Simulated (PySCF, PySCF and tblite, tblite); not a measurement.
# C7H14O: conformers and averaged spectra

Which conformers does C7H14O (`COC1CCCCC1`) populate, and what do their averaged NMR parameters look like?

Computed with tblite 0.8.0 (tight binding) and PySCF 2.14.0 (DFT, with response routines of our own); each step states its level. Atoms count from 0 throughout.

## 1. The molecule as given

22 atoms, charge 0, multiplicity 1; geometry from: MMFF94s geometry.

Bonds of the start (Å): C0–H10 1.09, C0–H8 1.09, C0–H9 1.09, C0–O1 1.42, C2–C3 1.55, C2–C7 1.53, C2–H11 1.10, C3–C4 1.52, C3–H12 1.10, C3–H13 1.09, C4–C5 1.52, C4–H14 1.10, C4–H15 1.10, C5–C6 1.53, C5–H16 1.09, C5–H17 1.10, C6–C7 1.53, C6–H18 1.10, C6–H19 1.10, C7–H20 1.09, C7–H21 1.10, O1–C2 1.41.

## 2. GFN2-xTB relaxation, conformer 1

What the job is given:

```
{"job": {"xc": "GFN2-xTB", "basis": "xTB", "kind": "relax"}, "charge": 0, "multiplicity": 1}
C      3.026000     0.252300    -0.493800
O      2.034800    -0.397200     0.292000
C      0.747800     0.183200     0.215500
C      0.046400    -0.188900    -1.110000
C     -1.403900     0.276200    -1.134300
C     -2.199000    -0.219100     0.061600
C     -1.512600     0.164300     1.371700
C     -0.061300    -0.315800     1.416700
H      3.992300    -0.210700    -0.289000
H      2.796600     0.137000    -1.553300
H      3.076500     1.314200    -0.234100
H      0.821300     1.275700     0.288700
H      0.083900    -1.283800    -1.224900
H      0.590900     0.228200    -1.957500
H     -1.882700    -0.063400    -2.062200
H     -1.428500     1.375600    -1.154300
H     -3.205500     0.202900     0.042400
H     -2.298000    -1.314700     0.009000
H     -1.539400     1.254000     1.505100
H     -2.062500    -0.267600     2.223100
H      0.408800     0.014300     2.347100
H     -0.042500    -1.415300     1.439500
```

On the command line:

```sh
OMP_NUM_THREADS=1 python ens_run.py task.json out
```

This one command runs the whole study; its stages follow in the order run.

Output:

```text
step      E/eV     max force
  0    -713.11018    0.565
  1    -713.13041    0.248
  2    -713.13531    0.219
  3    -713.14270    0.237
  4    -713.14696    0.201
  5    -713.14955    0.121
  6    -713.15097    0.097
  7    -713.15243    0.121
  8    -713.15389    0.101
  9    -713.15519    0.081
 10    -713.15631    0.097
 11    -713.15746    0.112
 12    -713.15869    0.100
 13    -713.15975    0.066
 14    -713.16042    0.048
 15    -713.16083    0.052
 16    -713.16120    0.061
 17    -713.16159    0.053
 18    -713.16195    0.043
 19    -713.16220    0.032
 20    -713.16220    0.032
 21    -713.16229    0.029
 22    -713.16246    0.020
 23    -713.16251    0.018
 24    -713.16261    0.016
 25    -713.16267    0.017
 26    -713.16273    0.018
 27    -713.16278    0.018
 28    -713.16284    0.015
 29    -713.16291    0.019
 30    -713.16298    0.016
 31    -713.16303    0.015
 32    -713.16308    0.015
 33    -713.16312    0.018
 34    -713.16318    0.018
 35    -713.16324    0.017
 36    -713.16330    0.018
 37    -713.16335    0.021
 38    -713.16340    0.019
 39    -713.16345    0.019
 40    -713.16350    0.015
 41    -713.16353    0.012
 42    -713.16356    0.011
 43    -713.16358    0.009
 44    -713.16359    0.007
 45    -713.16360    0.008
 46    -713.16361    0.008
 47    -713.16363    0.010
 48    -713.16365    0.010
 49    -713.16367    0.010
 50    -713.16370    0.013
 51    -713.16373    0.013
 52    -713.16376    0.012
 53    -713.16378    0.012
 54    -713.16380    0.011
 55    -713.16382    0.012
 56    -713.16384    0.014
 57    -713.16386    0.010
 58    -713.16388    0.008
 59    -713.16389    0.008
 60    -713.16390    0.007
 61    -713.16391    0.006
 62    -713.16391    0.005
 63    -713.16392    0.005
 64    -713.16392    0.005
 65    -713.16393    0.005
 66    -713.16393    0.005
 67    -713.16394    0.004
 68    -713.16394    0.004
 69    -713.16394    0.006
 70    -713.16395    0.006
 71    -713.16395    0.005
 72    -713.16396    0.004
 73    -713.16396    0.005
 74    -713.16396    0.007
 75    -713.16397    0.006
 76    -713.16397    0.004
 77    -713.16398    0.005
 78    -713.16398    0.005
 79    -713.16399    0.006
 80    -713.16399    0.005
 81    -713.16399    0.004
```

The energy fell by 0.054 eV, and the atoms moved 0.06 Å (root mean square).

**GFN2-xTB relaxation, conformer 2**

What the job is given:

```
{"job": {"xc": "GFN2-xTB", "basis": "xTB", "kind": "relax"}, "charge": 0, "multiplicity": 1}
C     -2.401400     0.657000    -1.260500
O     -1.270700    -0.147000    -1.042800
C     -0.895000    -0.263700     0.352200
C     -0.023700    -1.499100     0.488100
C      1.325100    -1.351700    -0.199100
C      2.055900    -0.096400     0.254600
C      1.194800     1.155200     0.112400
C     -0.141600     0.990000     0.833400
H     -2.640000     0.622600    -2.325900
H     -3.275500     0.275300    -0.699900
H     -2.219200     1.698200    -0.988200
H     -1.814400    -0.406700     0.951500
H     -0.542900    -2.376100     0.083800
H      0.150200    -1.710600     1.558600
H      1.171100    -1.295000    -1.289800
H      1.943400    -2.231200     0.000900
H      2.358100    -0.212400     1.310000
H      2.981700     0.022000    -0.321800
H      1.724700     2.019100     0.537700
H      1.030300     1.365600    -0.940400
H      0.023500     0.912400     1.913800
H     -0.744800     1.892100     0.670600
```

Output:

```text
step      E/eV     max force
  0    -713.07223    0.838
  1    -713.10022    0.222
  2    -713.10489    0.195
  3    -713.11123    0.209
  4    -713.11587    0.247
  5    -713.11929    0.160
  6    -713.12090    0.075
  7    -713.12198    0.081
  8    -713.12297    0.108
  9    -713.12421    0.108
 10    -713.12572    0.110
 11    -713.12746    0.129
 12    -713.12925    0.131
 13    -713.13095    0.138
 14    -713.13243    0.099
 15    -713.13354    0.094
 16    -713.13425    0.053
 17    -713.13468    0.061
 18    -713.13497    0.049
 19    -713.13520    0.057
 20    -713.13537    0.041
 21    -713.13548    0.026
 22    -713.13548    0.026
 23    -713.13553    0.020
 24    -713.13564    0.021
 25    -713.13568    0.021
 26    -713.13577    0.020
 27    -713.13582    0.016
 28    -713.13587    0.021
 29    -713.13592    0.019
 30    -713.13596    0.016
 31    -713.13599    0.012
 32    -713.13601    0.014
 33    -713.13604    0.014
 34    -713.13605    0.011
 35    -713.13607    0.011
 36    -713.13609    0.012
 37    -713.13612    0.013
 38    -713.13615    0.014
 39    -713.13618    0.012
 40    -713.13621    0.012
 41    -713.13623    0.015
 42    -713.13626    0.015
 43    -713.13630    0.011
 44    -713.13633    0.013
 45    -713.13636    0.017
 46    -713.13639    0.017
 47    -713.13643    0.015
 48    -713.13646    0.012
 49    -713.13648    0.013
 50    -713.13652    0.016
 51    -713.13655    0.015
 52    -713.13658    0.012
 53    -713.13661    0.010
 54    -713.13663    0.011
 55    -713.13666    0.013
 56    -713.13668    0.014
 57    -713.13671    0.013
 58    -713.13674    0.014
 59    -713.13677    0.012
 60    -713.13680    0.012
 61    -713.13683    0.013
 62    -713.13686    0.013
 63    -713.13690    0.013
 64    -713.13692    0.012
 65    -713.13694    0.009
 66    -713.13695    0.010
 67    -713.13696    0.011
 68    -713.13697    0.010
 69    -713.13699    0.011
 70    -713.13701    0.012
 71    -713.13704    0.014
 72    -713.13707    0.016
 73    -713.13710    0.013
 74    -713.13713    0.010
 75    -713.13715    0.010
 76    -713.13717    0.009
 77    -713.13718    0.007
 78    -713.13719    0.009
 79    -713.13720    0.007
 80    -713.13721    0.005
 81    -713.13721    0.005
 82    -713.13722    0.005
 83    -713.13723    0.009
 84    -713.13724    0.009
 85    -713.13725    0.008
 86    -713.13726    0.009
 87    -713.13727    0.007
 88    -713.13729    0.006
 89    -713.13729    0.006
 90    -713.13730    0.005
 91    -713.13731    0.006
 92    -713.13731    0.006
 93    -713.13731    0.004
```

Relaxing gained 0.065 eV and moved the atoms by 0.08 Å on average (rms).

## 3. GFN2-xTB relaxation, conformer 3

What the job is given:

```
{"job": {"xc": "GFN2-xTB", "basis": "xTB", "kind": "relax"}, "charge": 0, "multiplicity": 1}
C      2.696500     0.665900     0.522200
O      2.019200     0.686000    -0.740200
C      0.657100     0.292500    -0.733000
C      0.430400    -1.154900    -0.326000
C     -1.041200    -1.558100    -0.420400
C     -1.943200    -0.604200     0.356100
C     -1.715500     0.855800    -0.049200
C     -0.239500     1.254000     0.069700
H      2.718200    -0.339000     0.952800
H      3.717600     0.984200     0.361500
H      2.230400     1.372000     1.221300
H      0.341800     0.375100    -1.787000
H      0.756900    -1.317400     0.725900
H      1.052300    -1.824300    -0.940000
H     -1.179800    -2.570800    -0.057800
H     -1.343400    -1.552300    -1.470500
H     -2.987400    -0.870000     0.204100
H     -1.738300    -0.722800     1.431200
H     -2.058200     1.004000    -1.071300
H     -2.318600     1.509500     0.595100
H     -0.106300     2.284300    -0.282000
H      0.040800     1.249900     1.124600
```

Output:

```text
step      E/eV     max force
  0    -713.05978    1.194
  1    -713.09292    0.277
  2    -713.09899    0.259
  3    -713.11027    0.258
  4    -713.11604    0.192
  5    -713.11916    0.110
  6    -713.12056    0.082
  7    -713.12203    0.099
  8    -713.12346    0.093
  9    -713.12483    0.109
 10    -713.12621    0.098
 11    -713.12794    0.130
 12    -713.13003    0.146
 13    -713.13192    0.102
 14    -713.13321    0.064
 15    -713.13405    0.066
 16    -713.13479    0.086
 17    -713.13551    0.069
 18    -713.13604    0.049
 19    -713.13635    0.043
 20    -713.13656    0.040
 21    -713.13675    0.040
 22    -713.13675    0.040
 23    -713.13685    0.024
 24    -713.13700    0.024
 25    -713.13708    0.030
 26    -713.13726    0.028
 27    -713.13739    0.027
 28    -713.13752    0.028
 29    -713.13765    0.026
 30    -713.13780    0.027
 31    -713.13795    0.027
 32    -713.13807    0.021
 33    -713.13817    0.022
 34    -713.13825    0.020
 35    -713.13833    0.019
 36    -713.13840    0.017
 37    -713.13850    0.020
 38    -713.13862    0.025
 39    -713.13877    0.032
 40    -713.13896    0.032
 41    -713.13916    0.032
 42    -713.13934    0.027
 43    -713.13948    0.024
 44    -713.13957    0.020
 45    -713.13964    0.016
 46    -713.13969    0.015
 47    -713.13972    0.010
 48    -713.13973    0.008
 49    -713.13974    0.006
 50    -713.13975    0.006
 51    -713.13976    0.006
 52    -713.13977    0.007
 53    -713.13978    0.007
 54    -713.13978    0.006
 55    -713.13979    0.006
 56    -713.13980    0.005
 57    -713.13980    0.005
 58    -713.13981    0.004
```

The energy fell by 0.080 eV, and the atoms moved 0.08 Å (root mean square).

## 4. DFT optimisation, start 1: PBE0-D3(BJ)/def2-SVP

What the job is given:

```
{"job": {"kind": "geom", "xc": "PBE0", "basis": "def2-SVP", "d3": "d3bj", "grid": 1, "maxiter": 40}, "charge": 0, "multiplicity": 1}
C      3.008025     0.270107    -0.479451
O      2.037282    -0.363812     0.309672
C      0.729709     0.174327     0.202310
C      0.030133    -0.222407    -1.103157
C     -1.402280     0.302334    -1.125469
C     -2.189437    -0.222347     0.070823
C     -1.498317     0.173648     1.371576
C     -0.066529    -0.349495     1.397471
H      3.965635    -0.159148    -0.189369
H      2.850264     0.098045    -1.550422
H      3.025484     1.352388    -0.295706
H      0.788258     1.275877     0.256631
H      0.031201    -1.311993    -1.176225
H      0.579842     0.174876    -1.958982
H     -1.888536    -0.000887    -2.055020
H     -1.387237     1.394822    -1.097266
H     -3.205577     0.177029     0.051157
H     -2.254634    -1.310834     0.012381
H     -1.488624     1.262788     1.458949
H     -2.049340    -0.225590     2.225064
H      0.436572    -0.048385     2.317372
H     -0.062304    -1.439823     1.356811
```

Output:

```text
step      E/eV     max force
  0     -9517.08618   0.8582
  1     -9517.13741   0.1740
  2     -9517.13884   0.0122
```

Wall time 49 s (1 thread of Arm Neoverse V2, shared host); peak memory 0.79 GiB.

Gain 0.053 eV; displacement 0.02 Å root mean square.

## 5. DFT optimisation, start 2: PBE0-D3(BJ)/def2-SVP

What the job is given:

```
{"job": {"kind": "geom", "xc": "PBE0", "basis": "def2-SVP", "d3": "d3bj", "grid": 1, "maxiter": 40}, "charge": 0, "multiplicity": 1}
C     -2.346121     0.664732    -1.274515
O     -1.266017    -0.185340    -1.004289
C     -0.896478    -0.274003     0.361241
C     -0.006425    -1.510507     0.510877
C      1.311792    -1.323014    -0.233914
C      2.045548    -0.086206     0.273674
C      1.163942     1.146560     0.104860
C     -0.147700     0.968647     0.863044
H     -2.594396     0.519397    -2.324900
H     -3.218006     0.409685    -0.657617
H     -2.098522     1.720169    -1.110932
H     -1.810918    -0.408439     0.967564
H     -0.536830    -2.376488     0.112615
H      0.182727    -1.678377     1.572935
H      1.095289    -1.204974    -1.296195
H      1.934887    -2.210617    -0.106011
H      2.294683    -0.215267     1.330288
H      2.978952     0.045726    -0.277506
H      1.682841     2.037187     0.466378
H      0.942825     1.285748    -0.955048
H      0.050958     0.838740     1.928854
H     -0.773441     1.856025     0.747745
```

Output:

```text
step      E/eV     max force
  0     -9517.09877   0.7806
  1     -9517.14818   0.1625
  2     -9517.14963   0.0078
```

It took 49 s on 1 thread of Arm Neoverse V2, shared host; peak memory 0.8 GiB.

Gain 0.051 eV; displacement 0.04 Å root mean square.

## 6. DFT optimisation, start 3: PBE0-D3(BJ)/def2-SVP

What the job is given:

```
{"job": {"kind": "geom", "xc": "PBE0", "basis": "def2-SVP", "d3": "d3bj", "grid": 1, "maxiter": 40}, "charge": 0, "multiplicity": 1}
C      2.710075     0.682239     0.468126
O      2.001189     0.678099    -0.746503
C      0.637597     0.289456    -0.703338
C      0.417757    -1.158417    -0.250737
C     -1.046758    -1.542002    -0.442666
C     -1.953887    -0.603755     0.348641
C     -1.716064     0.846450    -0.063390
C     -0.249632     1.223321     0.127598
H      2.762278    -0.313898     0.919848
H      3.718596     1.006804     0.215968
H      2.284075     1.383933     1.192767
H      0.338037     0.372927    -1.755885
H      0.677693    -1.259985     0.805222
H      1.065452    -1.820636    -0.828655
H     -1.202800    -2.572696    -0.117331
H     -1.300989    -1.483494    -1.503321
H     -2.999581    -0.870141     0.182229
H     -1.746762    -0.714952     1.415698
H     -1.989778     0.975281    -1.112936
H     -2.346968     1.510669     0.531068
H     -0.076580     2.256276    -0.180796
H      0.006639     1.133908     1.185521
```

Output:

```text
step      E/eV     max force
  0     -9516.99522   0.8931
  1     -9517.04934   0.2023
  2     -9517.05085   0.0158
```

Run time: 48 s. Hardware: 1 thread of Arm Neoverse V2, shared host; peak memory 0.79 GiB.

Relaxing gained 0.056 eV and moved the atoms by 0.04 Å on average (rms).

## 7. Shieldings, conformer 1: PBE0/pcSseg-1

What the job is given:

```
{"job": {"xc": "PBE0", "basis": "pcSseg-1", "kind": "nmr", "pop": true}, "charge": 0, "multiplicity": 1}
C      2.992935     0.256754    -0.477699
O      2.030440    -0.364078     0.314246
C      0.733307     0.167233     0.210021
C      0.041848    -0.209323    -1.098863
C     -1.398113     0.292411    -1.133355
C     -2.192903    -0.208905     0.067448
C     -1.502097     0.158881     1.376456
C     -0.061014    -0.335489     1.404620
H      3.969636    -0.174403    -0.215716
H      2.831361     0.100522    -1.561480
H      3.034464     1.349635    -0.296168
H      0.788363     1.278066     0.266686
H      0.063312    -1.310290    -1.183545
H      0.603238     0.187184    -1.960154
H     -1.883093    -0.013017    -2.074487
H     -1.398606     1.397841    -1.132109
H     -3.218287     0.194707     0.046039
H     -2.288422    -1.308191     0.004482
H     -1.513947     1.257633     1.495498
H     -2.058439    -0.248779     2.235726
H      0.452356    -0.027795     2.329015
H     -0.036749    -1.439079     1.382489
```

Output:

```text
coarse grid: 17368 points
cycle   1  E = -349.7965715133  dE =  8.737e-01  |g| = 6.027e-01  |ddm| = 3.968e+00
cycle   2  E = -349.7423415039  dE =  5.423e-02  |g| = 8.184e-01  |ddm| = 1.386e+00
cycle   3  E = -349.8749122690  dE = -1.326e-01  |g| = 7.918e-02  |ddm| = 8.786e-01
cycle   4  E = -349.8757776426  dE = -8.654e-04  |g| = 3.903e-02  |ddm| = 8.031e-02
cycle   5  E = -349.8761072141  dE = -3.296e-04  |g| = 7.242e-03  |ddm| = 3.818e-02
cycle   6  E = -349.8761177889  dE = -1.057e-05  |g| = 1.961e-03  |ddm| = 8.389e-03
cycle   7  E = -349.8761186403  dE = -8.514e-07  |g| = 3.529e-04  |ddm| = 1.733e-03
final grid: 164872 points
cycle   8  E = -349.9367365003  dE = -6.229e-05  |g| = 1.214e-02  |ddm| = 3.771e-02
cycle   9  E = -349.9367089868  dE =  2.751e-05  |g| = 1.708e-02  |ddm| = 2.167e-02
cycle  10  E = -349.9367680919  dE = -5.911e-05  |g| = 1.449e-03  |ddm| = 1.331e-02
cycle  11  E = -349.9367685268  dE = -4.349e-07  |g| = 2.879e-04  |ddm| = 1.693e-03
cycle  12  E = -349.9367685429  dE = -1.606e-08  |g| = 7.277e-05  |ddm| = 3.208e-04
cycle  13  E = -349.9367685439  dE = -9.560e-10  |g| = 2.970e-05  |ddm| = 8.502e-05
converged SCF energy = -349.9367685439

GIAO shielding tensors (ppm)
atom      isotropic    diamagn.    paramagn.     s11        s22        s33       span
  0 C      128.577     242.819    -114.242     92.821    110.775    182.134     89.313
  1 O      290.362     396.339    -105.978    254.144    277.894    339.047     84.903
  2 C      104.128     246.593    -142.466     77.320     86.512    148.551     71.231
  3 C      153.306     249.424     -96.118    136.375    156.696    166.845     30.470
  4 C      157.822     247.076     -89.254    153.264    154.109    166.092     12.828
  5 C      156.309     246.714     -90.404    152.491    156.996    159.441      6.950
  6 C      157.117     247.031     -89.914    152.377    154.355    164.620     12.243
  7 C      148.511     245.818     -97.307    140.665    145.558    159.310     18.645
  8 H       27.669      27.176       0.493     23.547     25.077     34.384     10.837
  9 H       27.783      29.218      -1.436     23.053     26.252     34.043     10.990
 10 H       28.456      28.697      -0.240     24.738     25.777     34.854     10.116
 11 H       28.700      33.404      -4.704     25.956     29.703     30.440      4.484
 12 H       30.578      32.015      -1.437     27.098     29.323     35.313      8.215
 13 H       29.145      32.113      -2.968     23.572     29.397     34.466     10.894
 14 H       29.637      29.322       0.316     24.392     27.659     36.861     12.469
 15 H       30.240      30.817      -0.577     26.275     28.420     36.025      9.750
 16 H       29.818      28.449       1.368     25.044     27.515     36.893     11.849
 17 H       30.258      29.882       0.376     26.653     27.994     36.128      9.475
 18 H       30.119      30.353      -0.234     26.293     28.215     35.847      9.554
 19 H       29.661      28.742       0.919     24.510     27.521     36.950     12.439
 20 H       29.524      30.519      -0.995     24.915     28.397     35.261     10.346
 21 H       30.171      31.110      -0.939     26.719     29.176     34.616      7.898
```

Wall time 35 s (1 thread of Arm Neoverse V2, shared host); peak memory 1.3 GiB.

Key values: HOMO -7.16 eV, LUMO 1.41 eV; dipole 1.22 D.

## 8. Single-point energy, conformer 1: PBE0/def2-SVPD

The job, as its differences from that of step 7:

```diff
@@ -1,2 +1,2 @@
-{"job": {"xc": "PBE0", "basis": "pcSseg-1", "kind": "nmr", "pop": true}, "charge": 0, "multiplicity": 1}
+{"job": {"xc": "PBE0", "basis": "def2-SVPD", "kind": "sp"}, "charge": 0, "multiplicity": 1}
 C      2.992935     0.256754    -0.477699
```

Output:

```text
coarse grid: 17368 points
cycle   1  E = -349.6174770766  dE =  7.952e-01  |g| = 5.725e-01  |ddm| = 6.880e+00
cycle   2  E = -349.5577209955  dE =  5.976e-02  |g| = 8.050e-01  |ddm| = 2.089e+00
cycle   3  E = -349.6918777615  dE = -1.342e-01  |g| = 8.256e-02  |ddm| = 1.180e+00
cycle   4  E = -349.6928979368  dE = -1.020e-03  |g| = 4.002e-02  |ddm| = 1.577e-01
cycle   5  E = -349.6932569649  dE = -3.590e-04  |g| = 7.750e-03  |ddm| = 7.760e-02
cycle   6  E = -349.6932700203  dE = -1.306e-05  |g| = 2.078e-03  |ddm| = 2.565e-02
cycle   7  E = -349.6932710013  dE = -9.809e-07  |g| = 3.874e-04  |ddm| = 3.863e-03
final grid: 164872 points
cycle   8  E = -349.7523360428  dE = -7.757e-05  |g| = 1.118e-02  |ddm| = 2.503e-01
cycle   9  E = -349.7523119328  dE =  2.411e-05  |g| = 1.570e-02  |ddm| = 4.188e-02
cycle  10  E = -349.7523640776  dE = -5.214e-05  |g| = 1.465e-03  |ddm| = 2.153e-02
cycle  11  E = -349.7523645426  dE = -4.650e-07  |g| = 3.200e-04  |ddm| = 3.098e-03
cycle  12  E = -349.7523645637  dE = -2.103e-08  |g| = 8.499e-05  |ddm| = 9.234e-04
cycle  13  E = -349.7523645652  dE = -1.473e-09  |g| = 3.284e-05  |ddm| = 2.921e-04
cycle  14  E = -349.7523645654  dE = -2.578e-10  |g| = 2.322e-06  |ddm| = 5.162e-05
converged SCF energy = -349.7523645654
```

It took 29 s on 1 thread of Arm Neoverse V2, shared host; peak memory 1.1 GiB.

Key values: HOMO -7.23 eV, LUMO 0.73 eV; dipole 1.23 D.

(Continued in part 2 of 3.)
